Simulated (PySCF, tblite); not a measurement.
**C₄H₉BF₂: geometry, infrared bands and NMR shifts**

Aim: predict the infrared bands and NMR shifts of C₄H₉BF₂ (`BC[C@H](F)CCF`).

Computed with tblite 0.8.0 and PySCF 2.14.0, with density-fitted response routines of our own, on a single molecule in the gas phase. Atoms count from 0, in the outputs and in this text.

### 1 Starting geometry

16 atoms, charge 0, multiplicity 1; geometry from: force field or distance geometry start.

Bonds of the start (Å): B0–C1 1.62, C1–C2 1.50, C2–F3 1.37, C2–C4 1.49, C4–C5 1.50, C5–F6 1.36, B0–H7 1.20, B0–H8 1.19, C1–H9 1.11, C1–H10 1.08, C2–H11 1.13, C4–H12 1.12, C4–H13 1.11, C5–H14 1.12, C5–H15 1.12.

### 2 Relaxing the molecule with GFN2-xTB

The job: settings as JSON, then the geometry in Å.

```
{"job": {"kind": "relax", "xc": "GFN2-xTB", "basis": "xTB"}, "charge": 0, "multiplicity": 1}
B      2.393400     0.909500     0.326800
C      1.070600     0.291700    -0.378100
C      0.293400    -0.297400     0.761200
F      1.073000    -1.246600     1.375300
C     -1.033300    -0.878500     0.402200
C     -2.015500     0.066900    -0.224900
F     -1.536700     0.579900    -1.391500
H      2.929900     0.167100     1.097300
H      2.404400     2.078000     0.556700
H      1.392600    -0.566100    -1.000900
H      0.578600     1.024900    -0.995500
H      0.077300     0.548300     1.473300
H     -0.949300    -1.795400    -0.227600
H     -1.505200    -1.249900     1.334300
H     -2.213300     0.888800     0.516300
H     -2.967400    -0.512200    -0.369000
```

Started as:

```console
> OMP_NUM_THREADS=1 python probes_run.py task.json out
```

The driver reads the jobs from task.json and runs them one after another.

The program printed:

```text
step      E/eV     max force
  0    -648.14273    2.629
  1    -648.37291    1.035
  2    -648.46839    0.592
  3    -648.52005    0.560
  4    -648.54800    0.536
  5    -648.56985    0.310
  6    -648.58600    0.283
  7    -648.59977    0.290
  8    -648.61130    0.324
  9    -648.62276    0.226
 10    -648.63514    0.252
 11    -648.64746    0.246
 12    -648.65895    0.251
 13    -648.66931    0.250
 14    -648.67885    0.224
 15    -648.68831    0.260
 16    -648.69657    0.199
 17    -648.70270    0.179
 18    -648.70736    0.139
 19    -648.71068    0.132
 20    -648.71272    0.096
 21    -648.71408    0.085
 22    -648.71529    0.079
 23    -648.71656    0.095
 24    -648.71783    0.082
 25    -648.71895    0.079
 26    -648.71988    0.070
 27    -648.72066    0.084
 28    -648.72134    0.086
 29    -648.72196    0.076
 30    -648.72255    0.067
 31    -648.72309    0.062
 32    -648.72350    0.052
 33    -648.72378    0.039
 34    -648.72401    0.041
 35    -648.72422    0.048
 36    -648.72440    0.046
 37    -648.72455    0.031
 38    -648.72467    0.035
 39    -648.72476    0.028
 40    -648.72483    0.020
 41    -648.72487    0.021
 42    -648.72492    0.017
 43    -648.72499    0.022
 44    -648.72508    0.025
 45    -648.72516    0.024
 46    -648.72523    0.020
 47    -648.72531    0.025
 48    -648.72542    0.031
 49    -648.72557    0.029
 50    -648.72575    0.031
 51    -648.72597    0.033
 52    -648.72626    0.049
 53    -648.72666    0.061
 54    -648.72714    0.054
 55    -648.72762    0.054
 56    -648.72813    0.058
 57    -648.72873    0.072
 58    -648.72945    0.079
 59    -648.73017    0.056
 60    -648.73074    0.055
 61    -648.73120    0.061
 62    -648.73167    0.060
 63    -648.73207    0.075
 64    -648.73260    0.083
 65    -648.73313    0.051
 66    -648.73393    0.072
 67    -648.73468    0.098
 68    -648.73654    0.174
 69    -648.73877    0.162
 70    -648.74128    0.238
 71    -648.74459    0.258
 72    -648.74711    0.215
 73    -648.75110    0.185
 74    -648.75797    0.323
 75    -648.74697    0.445
 76    -648.76621    0.147
 77    -648.76914    0.170
 78    -648.77491    0.186
 79    -648.77878    0.159
 80    -648.77767    0.525
 81    -648.78463    0.098
 82    -648.78655    0.093
 83    -648.79046    0.190
 84    -648.79228    0.146
 85    -648.79548    0.129
 86    -648.80317    0.143
 87    -648.80833    0.133
 88    -648.81054    0.163
 89    -648.81250    0.110
 90    -648.81372    0.087
 91    -648.81469    0.057
 92    -648.81544    0.046
 93    -648.81581    0.044
 94    -648.81608    0.047
 95    -648.81636    0.039
 96    -648.81669    0.038
 97    -648.81702    0.049
 98    -648.81734    0.050
 99    -648.81768    0.050
100    -648.81810    0.049
101    -648.81866    0.049
102    -648.81931    0.047
103    -648.81990    0.058
104    -648.82042    0.083
105    -648.82101    0.095
106    -648.82177    0.096
107    -648.82273    0.080
108    -648.82354    0.066
109    -648.82417    0.063
110    -648.82454    0.047
111    -648.82503    0.037
112    -648.82533    0.030
113    -648.82550    0.024
114    -648.82557    0.020
115    -648.82563    0.022
116    -648.82571    0.028
117    -648.82578    0.027
118    -648.82584    0.025
119    -648.82589    0.020
120    -648.82598    0.026
121    -648.82612    0.039
122    -648.82635    0.045
123    -648.82662    0.044
124    -648.82683    0.053
125    -648.82698    0.046
126    -648.82710    0.033
127    -648.82720    0.017
128    -648.82726    0.015
129    -648.82729    0.016
130    -648.82731    0.016
131    -648.82734    0.013
132    -648.82738    0.012
133    -648.82742    0.012
134    -648.82746    0.011
135    -648.82748    0.009
```

Relaxation path: (not every step is listed)

```tsv
step	energy from step 0 (eV)	largest force (eV/Å)
0	0.0000	2.6293
1	-0.2302	1.0347
2	-0.3257	0.5916
3	-0.3773	0.5602
4	-0.4053	0.5355
5	-0.4271	0.3103
6	-0.4433	0.2826
7	-0.4570	0.2899
8	-0.4686	0.3238
20	-0.5700	0.0959
32	-0.5808	0.0517
44	-0.5824	0.0254
56	-0.5854	0.0581
68	-0.5938	0.1741
80	-0.6349	0.5248
92	-0.6727	0.0463
104	-0.6777	0.0829
116	-0.6830	0.0279
128	-0.6845	0.0153
130	-0.6846	0.0160
131	-0.6846	0.0135
132	-0.6846	0.0120
133	-0.6847	0.0122
134	-0.6847	0.0114
135	-0.6848	0.0094
```

Close pairs (by a distance rule), those that changed most:

```tsv
bond	before (Å)	after (Å)	change (Å)
B0–C1	1.621	1.569	-0.052
C2–C4	1.492	1.532	+0.040
C5–H14	1.124	1.095	-0.029
B0–H7	1.197	1.168	-0.029
C5–H15	1.123	1.094	-0.029
C2–H11	1.126	1.098	-0.028
C1–C2	1.500	1.526	+0.026
C4–H12	1.116	1.092	-0.024
```

The next job starts from the end point, and lists it.

### 3 Harmonic vibrations with GFN2-xTB

The job: settings as JSON, then the geometry in Å.

```
{"job": {"kind": "ir", "xc": "GFN2-xTB", "basis": "xTB"}, "charge": 0, "multiplicity": 1}
B      2.431716     0.962144     0.310613
C      1.218650     0.079982    -0.150456
C      0.169879    -0.238609     0.911475
F      0.732018    -1.111550     1.834717
C     -1.096717    -0.904640     0.363382
C     -2.081353     0.090081    -0.230652
F     -1.595487     0.639702    -1.394525
H      3.391156     1.000362    -0.353782
H      2.365592     1.606435     1.282837
H      1.543207    -0.862264    -0.599843
H      0.724548     0.630114    -0.957145
H     -0.094658     0.657196     1.489092
H     -0.823840    -1.645453    -0.390941
H     -1.596956    -1.420803     1.185238
H     -2.271653     0.926395     0.449828
H     -3.023700    -0.400149    -0.493766
```

The program printed:

```text
mode    cm-1     km/mol
  1      52.2     11.82
  2      73.0      0.10
  3     125.7      7.53
  4     165.7      3.91
  5     224.2      0.61
  6     258.1      0.94
  7     305.8      4.82
  8     398.7      5.09
  9     454.8      1.39
 10     504.3     18.28
 11     614.9      9.07
 12     778.3      2.52
 13     853.7    112.75
 14     867.7     35.88
 15     896.4     16.69
 16     959.2     13.02
 17     966.7    134.33
 18    1007.6     25.12
 19    1085.3     18.83
 20    1093.1     76.14
 21    1111.0     10.61
 22    1142.9     21.08
 23    1181.1      2.42
 24    1195.3     63.95
 25    1230.5      1.42
 26    1268.1     18.49
 27    1286.2     10.29
 28    1327.5     16.58
 29    1333.3     27.57
 30    1343.0     24.61
 31    1419.2     18.28
 32    1445.3      1.63
 33    1457.8      3.31
 34    2652.7     86.86
 35    2690.8    124.76
 36    2900.3     38.03
 37    2948.1     24.50
 38    2957.3     28.23
 39    2958.3     12.83
 40    2980.5     13.76
 41    2992.3     34.55
 42    2998.3     21.40
```

The strongest bands and the atoms that carry them (share of the mass-weighted mode):

```tsv
cm⁻¹	km/mol	atoms
854	112.8	H8 25 %, B0 22 %, H7 22 %, C1 13 %
868	35.9	C4 26 %, H13 21 %, H12 11 %, F6 11 %
967	134.3	C2 29 %, H10 27 %, F3 18 %
1093	76.1	C5 20 %, C2 18 %, C4 12 %
1195	64.0	H7 31 %, H8 31 %, B0 18 %
2653	86.9	H8 55 %, H7 41 %
2691	124.8	H7 51 %, H8 37 %, B0 11 %
2900	38.0	H11 92 %
```

### 4 Shielding tensors: PBE0/pcSseg-1

Same as in step 3 but for these lines:

```diff
@@ -1,2 +1,2 @@
-{"job": {"kind": "ir", "xc": "GFN2-xTB", "basis": "xTB"}, "charge": 0, "multiplicity": 1}
+{"job": {"kind": "nmr", "xc": "PBE0", "basis": "pcSseg-1"}, "charge": 0, "multiplicity": 1}
 B      2.431716     0.962144     0.310613
```

With the program's defaults for keys left out, this is: GIAO PBE0/pcSseg-1 NMR shielding, non-relativistic, gas phase.

The program printed:

```text
coarse grid: 13184 points
cycle   1  E = -381.7592145953  dE =  5.468e-01  |g| = 6.512e-01  |ddm| = 3.254e+00
cycle   2  E = -381.7155380755  dE =  4.368e-02  |g| = 8.815e-01  |ddm| = 1.043e+00
cycle   3  E = -381.8329044842  dE = -1.174e-01  |g| = 7.561e-02  |ddm| = 6.172e-01
cycle   4  E = -381.8338728621  dE = -9.684e-04  |g| = 3.238e-02  |ddm| = 7.268e-02
cycle   5  E = -381.8341083515  dE = -2.355e-04  |g| = 4.813e-03  |ddm| = 2.848e-02
cycle   6  E = -381.8341128517  dE = -4.500e-06  |g| = 1.923e-03  |ddm| = 5.338e-03
final grid: 127600 points
cycle   7  E = -381.8885530085  dE = -4.988e-05  |g| = 8.940e-03  |ddm| = 2.503e-02
cycle   8  E = -381.8885416087  dE =  1.140e-05  |g| = 1.222e-02  |ddm| = 1.604e-02
cycle   9  E = -381.8885710497  dE = -2.944e-05  |g| = 1.212e-03  |ddm| = 8.656e-03
cycle  10  E = -381.8885713044  dE = -2.547e-07  |g| = 2.334e-04  |ddm| = 1.088e-03
cycle  11  E = -381.8885713130  dE = -8.525e-09  |g| = 5.311e-05  |ddm| = 1.844e-04
cycle  12  E = -381.8885713137  dE = -7.027e-10  |g| = 1.254e-05  |ddm| = 5.396e-05
converged SCF energy = -381.8885713137

GIAO shielding tensors (ppm)
atom      isotropic    diamagn.    paramagn.     s11        s22        s33       span
  0 B        8.131     190.522    -182.392    -70.465    -32.539    127.395    197.860
  1 C      140.804     252.140    -111.336    104.929    152.528    164.954     60.025
  2 C       85.308     245.026    -159.718     59.154     71.027    125.743     66.589
  3 F      355.357     474.406    -119.050    295.489    374.921    395.660    100.171
  4 C      143.264     249.355    -106.092    128.016    144.810    156.965     28.949
  5 C      101.615     239.880    -138.266     64.340     85.101    155.403     91.063
  6 F      422.952     476.250     -53.297    369.743    431.830    467.284     97.541
  7 H       23.570      28.789      -5.219     15.996     27.070     27.646     11.650
  8 H       23.385      29.098      -5.713     14.378     27.467     28.311     13.934
  9 H       29.139      31.263      -2.124     25.896     28.202     33.320      7.424
 10 H       30.046      31.582      -1.536     24.659     30.954     34.526      9.867
 11 H       26.386      32.266      -5.881     23.104     27.499     28.554      5.451
 12 H       29.466      30.997      -1.531     26.968     28.650     32.779      5.810
 13 H       29.812      30.114      -0.303     25.937     28.734     34.764      8.826
 14 H       26.933      28.671      -1.738     22.804     26.949     31.046      8.242
 15 H       26.677      26.889      -0.213     21.991     26.836     31.204      9.214
```

It took 46 s on 1 thread of Intel Xeon at 2.50GHz, shared host; peak memory 0.74 GiB.

The references, computed at this level on geometries of the same kind, shield at (ppm): 1H TMS 31.72, 13C TMS 186.9, 19F CFCl3 170.9, 11B BF3·OEt2 100.1. Their shielding less the atom's gives the shift. The references are single molecules in the gas phase, so shifts against H2O, NH3, PH3, H3PO4 or CFCl3 are not on the usual liquid scales and can be off by tens of ppm. Atoms listed in one row are averaged.

```tsv
atoms	environment	σ (ppm)	δ (ppm)	δ scaled to CDCl3
C2	sp3 CH bonded to F	85.3	101.6	97.3
C5	sp3 CH2 bonded to F	101.6	85.3	81.3
C1	sp3 CH2 bonded to B	140.8	46.1	43.1
C4	sp3 CH2	143.3	43.7	40.7
H7, H8	hydrogen on a boron bonded to C	23.48	8.24	–
H11	hydrogen on an sp3 CH bonded to F	26.39	5.33	5.13
H15	hydrogen on an sp3 CH2 bonded to F	26.68	5.04	4.86
H14	hydrogen on an sp3 CH2 bonded to F	26.93	4.78	4.62
H9	hydrogen on an sp3 CH2 bonded to B	29.14	2.58	2.54
H12	hydrogen on an sp3 CH2	29.47	2.25	2.23
H13	hydrogen on an sp3 CH2	29.81	1.91	1.90
H10	hydrogen on an sp3 CH2 bonded to B	30.05	1.67	1.68
B0	boron bonded to C, 2 H	8.1	91.9	–
F3	fluorine on an sp3 carbon	355.4	-184.4	–
F6	fluorine on an sp3 carbon	423.0	-252.0	–
```

The scaled column applies a straight-line fit of computed shieldings to shifts measured in CDCl3, and one for carbons that bear F (root-mean-square error 0.16 ppm for H, 1.9 ppm for C).

Charges from the same density, by scheme (e):

```tsv
atoms	Mulliken	IAO	Hirshfeld	ESP fit
B0	0.22	0.08	0.17	0.42
C1	-0.43	-0.43	-0.15	-0.22
C2	0.14	0.20	0.07	0.41
F3	-0.34	-0.34	-0.12	-0.32
C4	-0.26	-0.29	-0.09	-0.26
C5	0.16	0.04	0.03	0.08
F6	-0.34	-0.33	-0.11	-0.24
```

Mayer bond orders: B0–C1 0.99, C1–C2 1.01, C2–F3 0.86, C2–C4 1.02, C4–C5 1.03, C5–F6 0.88.

### 5 What came out

| quantity | value |
| --- | --- |
| strongest single infrared mode (GFN2-xTB) | 967 cm⁻¹, 134 km/mol |
| zero-point energy (GFN2-xTB) | 77.9 kcal/mol |
| 13C shifts against TMS (PBE0/pcSseg-1) | 101.6, 85.3, 46.1, 43.7 ppm |
| 1H shifts against TMS (PBE0/pcSseg-1, means over atoms taken as alike) | 8.24, 5.33, 5.04, 4.78, 2.58, 2.25, 1.91, 1.67 ppm |
| 11B shifts against BF3·OEt2 (PBE0/pcSseg-1) | 91.9 ppm |
| 19F shifts against CFCl3 (PBE0/pcSseg-1) | -184.4, -252.0 ppm |

What this shows: The optimisation took 135 steps and gained 0.685 eV; among the close pairs (by a distance rule), B0–C1 changed most, from 1.621 to 1.569 Å. All 42 modes are real, so the xTB geometry is a minimum. The strongest single mode, at 967 cm⁻¹, is carried by C2, H10, F3. Unscaled tight-binding wavenumbers are off by several per cent, some by more. Its intensities can rank the bands wrongly. At PBE0/pcSseg-1: Shielding is most anisotropic at B0 (span 198 ppm, paramagnetic term -182 ppm).
